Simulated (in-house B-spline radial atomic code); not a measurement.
# Ts⁸⁷⁺: binding energies from hole states

How much more does a second hole in Ts⁸⁷⁺ cost because of the first?

The numbers are computed with in-house B-spline radial atomic code version 1 (Dirac-Hartree-Fock, average of configuration, Fermi nucleus, basis-set limit), except any that are marked as measured or tabulated.

### Step 1. Starting point

```
element       : tennessine (Z = 117)
charge        : +87
electrons     : 30
configuration : [Ar] 3d10 4s2
Hamiltonian   : Dirac-Coulomb
nucleus       : Fermi, rms radius 6.129 fm
```

Outer shells as boxes (Hund's rule):

[Ar] 3d10 4s2
```
[Ar] core
3d [↑↓][↑↓][↑↓][↑↓][↑↓]
4s [↑↓]
```

The configuration is taken from the isoelectronic series, and need not be the lowest at this charge.

Input settings:

```ini
Z = 117
electrons = 30.0
configuration = [Ar] 3d10 4s2
hamiltonian = dirac
method = hf
spin_polarised = False
nucleus = fermi
rms_radius = 6.128898200322215
mass_number = 294
atomic_mass = 294.21084
speed_of_light = 137.035999084
```

The reference is known from an earlier run: -45232.408778 hartree in all. Up to eight levels, counted from the top:

```
orbital  occupation  energy (eV)  <r> (bohr)
  2p1/2           2     -51211.9     0.02799
  2p3/2           4     -37101.7     0.04222
  3s1/2           2     -18825.0     0.09676
  3p1/2           2     -18334.5     0.08888
  3p3/2           4     -14731.6      0.1124
  3d3/2           4     -13990.1     0.09545
  3d5/2           6     -13401.8      0.1017
  4s1/2           2     -9236.97      0.1939
```

Single holes known from earlier runs (ΔSCF): 1s 224223.5 eV, 2p1/2 51177.0 eV, 2p3/2 37079.4 eV, 3s 18820.1 eV, 3p1/2 18328.2 eV, 3p3/2 14728.0 eV, 4s 9236.45 eV.

### Step 2. The 3s and 3p1/2 holes

In configurations, a minus sign after the shell means j = l − 1/2 and a plus sign j = l + 1/2; the count of electrons follows.

Changes to the settings of step 1:

```diff
@@ -1,4 +1,4 @@
 Z = 117
-electrons = 30.0
-configuration = [Ar] 3d10 4s2
+electrons = 28.0
+configuration = 1s2 2s2 2p6 3s1 3p-1 3p+4 3d10 4s2
 hamiltonian = dirac
```

Results of the run (chosen fields of its result record, rounded):

```text
status: converged
scf [iteration, energy, orbital gradient]:
  - [1, -43737.6670321, 16.7]
  - [2, -43858.0429305, 1.44]
  - [3, -43858.6705152, 0.66]
  - [4, -43858.8029638, 0.302]
  - [5, -43858.8380739, 0.0249]
  - [6, -43858.8383158, 9.79e-05]
  - [7, -43858.8383158, 1.65e-06]
  - [8, -43858.8383158, 3.26e-08]
energy [hartree]: {"total": -43858.8383158, "kinetic": 69167.5498607, "nuclear": -117583.690868, "coulomb": 4981.10333385, "exact_exchange": -423.800642076}
breit [hartree]: {"gaunt": 91.44637, "retardation": -8.457418, "frequency_dependence": -3.030933}
qed [hartree]: {"uehling": -42.37977, "wichmann_kroll": 2.728077}
recoil [hartree]: 0.04210826
orbitals [hartree, bohr; first row names the columns]:
  - ["name", "occ", "eps", "<r>"]
  - ["1s1/2", 2.0, -8273.0787, 0.0089817]
  - ["2s1/2", 2.0, -1941.9347, 0.036673]
  - ["2p1/2", 2.0, -1906.4604, 0.027971]
  - ["2p3/2", 4.0, -1386.5115, 0.04212]
  - ["3s1/2", 1.0, -709.21199, 0.096435]
  - ["3p1/2", 1.0, -692.01552, 0.088256]
  - ["3p3/2", 4.0, -557.02669, 0.11158]
  - ["3d3/2", 4.0, -531.10479, 0.094549]
  - ["3d5/2", 6.0, -509.62611, 0.10069]
  - ["4s1/2", 2.0, -350.51598, 0.1917]
sum_r [bohr^k]: {"-1": 1006.377, "1": 2.3125, "2": 0.2881035}
energy_minus_base [hartree]: 1373.57046
```

It took 0.34 s on 1 thread, shared host.

energy_minus_base is the energy less that of the reference run.

### Step 3. The 3p3/2 and 4s holes

Changes to the settings of step 2:

```diff
@@ -2,3 +2,3 @@
 electrons = 28.0
-configuration = 1s2 2s2 2p6 3s1 3p-1 3p+4 3d10 4s2
+configuration = 1s2 2s2 2p6 3s2 3p-2 3p+3 3d10 4s1
 hamiltonian = dirac
```

Result record:

```text
status: converged
scf [iteration, energy, orbital gradient]:
  - [1, -44228.1311121, 20.7]
  - [2, -44345.5206068, 1.36]
  - [3, -44346.1999595, 0.623]
  - [4, -44346.3419303, 0.285]
  - [5, -44346.3790581, 0.0252]
  - [6, -44346.3793435, 8.01e-05]
  - [7, -44346.3793435, 9.6e-07]
energy [hartree]: {"total": -44346.3793435, "kinetic": 70516.2863252, "nuclear": -119557.856209, "coulomb": 5137.71887196, "exact_exchange": -442.528331561}
breit [hartree]: {"gaunt": 93.85945, "retardation": -8.60296, "frequency_dependence": -2.753191}
qed [hartree]: {"uehling": -43.19772, "wichmann_kroll": 2.780651}
recoil [hartree]: 0.04103784
orbitals [hartree, bohr; first row names the columns]:
  - ["name", "occ", "eps", "<r>"]
  - ["1s1/2", 2.0, -8261.8091, 0.0089838]
  - ["2s1/2", 2.0, -1934.9, 0.036687]
  - ["2p1/2", 2.0, -1899.3153, 0.027969]
  - ["2p3/2", 4.0, -1379.4859, 0.042206]
  - ["3s1/2", 2.0, -704.62349, 0.09655]
  - ["3p1/2", 2.0, -687.63284, 0.08859]
  - ["3p3/2", 3.0, -554.25642, 0.11188]
  - ["3d3/2", 4.0, -527.73509, 0.094962]
  - ["3d5/2", 6.0, -505.59188, 0.10114]
  - ["4s1/2", 1.0, -349.42309, 0.1924]
sum_r [bohr^k]: {"-1": 1023.277, "1": 2.201127, "2": 0.2536756}
energy_minus_base [hartree]: 886.029435
```

It took 0.31 s on 1 thread, shared host.

### Step 4. The 1s and 2p1/2 holes

Changes to the settings of step 3:

```diff
@@ -2,3 +2,3 @@
 electrons = 28.0
-configuration = 1s2 2s2 2p6 3s2 3p-2 3p+3 3d10 4s1
+configuration = 1s1 2s2 2p-1 2p+4 3s2 3p6 3d10 4s2
 hamiltonian = dirac
```

Result record:

```text
status: converged
scf [iteration, energy, orbital gradient]:
  - [1, -34899.3302932, 21.5]
  - [2, -35065.5467355, 2.0]
  - [3, -35066.5582896, 0.91]
  - [4, -35066.7699295, 0.415]
  - [5, -35066.8253502, 0.037]
  - [6, -35066.8257715, 7.46e-05]
  - [7, -35066.8257715, 1.21e-06]
  - [8, -35066.8257715, 2.62e-08]
energy [hartree]: {"total": -35066.8257715, "kinetic": 52992.5180259, "nuclear": -92135.3637197, "coulomb": 4377.01446952, "exact_exchange": -300.994547249}
breit [hartree]: {"gaunt": 40.57489, "retardation": -5.342899, "frequency_dependence": -1.671621}
qed [hartree]: {"uehling": -27.04248, "wichmann_kroll": 1.71897}
recoil [hartree]: 0.04162718
orbitals [hartree, bohr; first row names the columns]:
  - ["name", "occ", "eps", "<r>"]
  - ["1s1/2", 1.0, -8392.8752, 0.0089614]
  - ["2s1/2", 2.0, -1975.5535, 0.036243]
  - ["2p1/2", 1.0, -1958.3815, 0.027522]
  - ["2p3/2", 4.0, -1412.9996, 0.041573]
  - ["3s1/2", 2.0, -717.77961, 0.095204]
  - ["3p1/2", 2.0, -702.7992, 0.086926]
  - ["3p3/2", 4.0, -563.85493, 0.11031]
  - ["3d3/2", 4.0, -537.14241, 0.093393]
  - ["3d5/2", 6.0, -514.08901, 0.099644]
  - ["4s1/2", 2.0, -353.38142, 0.19039]
sum_r [bohr^k]: {"-1": 788.3813, "1": 2.432979, "2": 0.30073}
energy_minus_base [hartree]: 10165.583
```

It took 0.33 s on 1 thread, shared host.

### Step 5. The 2p3/2 and 4s holes

Changes to the settings of step 4:

```diff
@@ -2,3 +2,3 @@
 electrons = 28.0
-configuration = 1s1 2s2 2p-1 2p+4 3s2 3p6 3d10 4s2
+configuration = 1s2 2s2 2p-2 2p+3 3s2 3p6 3d10 4s1
 hamiltonian = dirac
```

Result record:

```text
status: converged
scf [iteration, energy, orbital gradient]:
  - [1, -43395.4070024, 18.3]
  - [2, -43523.1175398, 1.64]
  - [3, -43523.8511668, 0.751]
  - [4, -43524.0048224, 0.344]
  - [5, -43524.0451109, 0.029]
  - [6, -43524.0454147, 7.49e-05]
  - [7, -43524.0454147, 1.08e-06]
energy [hartree]: {"total": -43524.0454147, "kinetic": 69690.5952393, "nuclear": -117758.807218, "coulomb": 4969.29182177, "exact_exchange": -425.125257958}
breit [hartree]: {"gaunt": 89.42737, "retardation": -7.908204, "frequency_dependence": -2.240365}
qed [hartree]: {"uehling": -43.24607, "wichmann_kroll": 2.782651}
recoil [hartree]: 0.04222974
orbitals [hartree, bohr; first row names the columns]:
  - ["name", "occ", "eps", "<r>"]
  - ["1s1/2", 2.0, -8276.8069, 0.0089819]
  - ["2s1/2", 2.0, -1943.7678, 0.036616]
  - ["2p1/2", 2.0, -1911.2036, 0.027899]
  - ["2p3/2", 3.0, -1389.0842, 0.042167]
  - ["3s1/2", 2.0, -708.25002, 0.096236]
  - ["3p1/2", 2.0, -691.47261, 0.088197]
  - ["3p3/2", 4.0, -556.51899, 0.11138]
  - ["3d3/2", 4.0, -530.87299, 0.094392]
  - ["3d5/2", 6.0, -508.28122, 0.10068]
  - ["4s1/2", 1.0, -350.36915, 0.1919]
sum_r [bohr^k]: {"-1": 1007.902, "1": 2.261396, "2": 0.2639381}
energy_minus_base [hartree]: 1708.36336
```

Run time: 0.33 s. Hardware: 1 thread, shared host.

Radial density 4πr²n(r) and radial functions P(r) = rR(r):

```
r (bohr)      4πr²n   2p3/2    4s1/2
0.000834      83.74  0.0362   0.6778
 0.00119      114.5  0.0675   0.7706
 0.00169      149.4  0.1237   0.8449
 0.00240      184.7  0.2240   0.8796
 0.00341      212.7  0.3991   0.8413
 0.00485      223.3  0.6955   0.6852
 0.00690      210.3  1.1717   0.3664
 0.00981      183.3  1.8789  -0.1278
  0.0140      170.7  2.8248  -0.7263
  0.0198      190.7  3.8220  -1.1672
  0.0282      209.1  4.5389  -1.0656
  0.0401      180.8  4.4426  -0.1100
  0.0571      166.4  3.3153   1.2800
  0.0812      202.9  1.7005   1.6173
   0.115      155.0  0.5304  -0.1570
   0.164      50.26  0.0819  -2.4309
   0.234      8.524  0.0060  -2.3090
   0.332     0.6246  0.0003  -0.7652
   0.472   0.005662  0.0000  -0.0748
   0.672  1.976e-06  0.0000  -0.0014
```

On the record's full grid the radial density has clear maxima near r = 0.0049, 0.028, 0.081 bohr.

### Step 6. The 1s and 1s holes

Changes to the settings of step 5:

```diff
@@ -2,3 +2,3 @@
 electrons = 28.0
-configuration = 1s2 2s2 2p-2 2p+3 3s2 3p6 3d10 4s1
+configuration = 2s2 2p6 3s2 3p6 3d10 4s2
 hamiltonian = dirac
```

Result record:

```text
status: converged
scf [iteration, energy, orbital gradient]:
  - [1, -28469.9169853, 18.2]
  - [2, -28645.9966831, 1.49]
  - [3, -28647.1157277, 0.679]
  - [4, -28647.3488266, 0.31]
  - [5, -28647.409523, 0.0272]
  - [6, -28647.4100045, 5.61e-05]
  - [7, -28647.4100045, 1.01e-06]
energy [hartree]: {"total": -28647.4100045, "kinetic": 42285.5528914, "nuclear": -74944.2192114, "coulomb": 4346.40325355, "exact_exchange": -335.146938056}
breit [hartree]: {"gaunt": 29.34056, "retardation": -2.741333, "frequency_dependence": -0.2082249}
qed [hartree]: {"uehling": -12.45373, "wichmann_kroll": 0.7952386}
recoil [hartree]: 0.03870419
orbitals [hartree, bohr; first row names the columns]:
  - ["name", "occ", "eps", "<r>"]
  - ["2s1/2", 2.0, -1984.2618, 0.036115]
  - ["2p1/2", 2.0, -1972.3543, 0.027171]
  - ["2p3/2", 4.0, -1417.083, 0.041446]
  - ["3s1/2", 2.0, -719.56057, 0.094974]
  - ["3p1/2", 2.0, -706.78096, 0.08652]
  - ["3p3/2", 4.0, -564.76953, 0.11012]
  - ["3d3/2", 4.0, -537.53722, 0.093263]
  - ["3d5/2", 6.0, -514.1129, 0.099612]
  - ["4s1/2", 2.0, -354.00099, 0.19006]
sum_r [bohr^k]: {"-1": 640.9649, "1": 2.446673, "2": 0.3005987}
energy_minus_base [hartree]: 16584.9988
```

It took 0.27 s on 1 thread, shared host.

### Step 7. What the holes cost

| two holes | ΔSCF (eV) | less the two single holes (eV) |
| --- | --- | --- |
| 3s and 3p1/2 | 37376.8 | 228.44 |
| 3p3/2 and 4s | 24110.1 | 145.61 |
| 1s and 2p1/2 | 276619.6 | 1219.08 |
| 2p3/2 and 4s | 46486.9 | 171.04 |
| 1s and 1s | 451300.8 | 2853.74 |

**Reading.** Two holes cost more than the sum of each, because the second electron leaves a more charged ion. The excess runs from 145.6 eV (3p3/2 and 4s) to 2853.7 eV (1s and 1s); it tends to be largest where both holes are compact. Values are for the free ion, measured from the vacuum level.
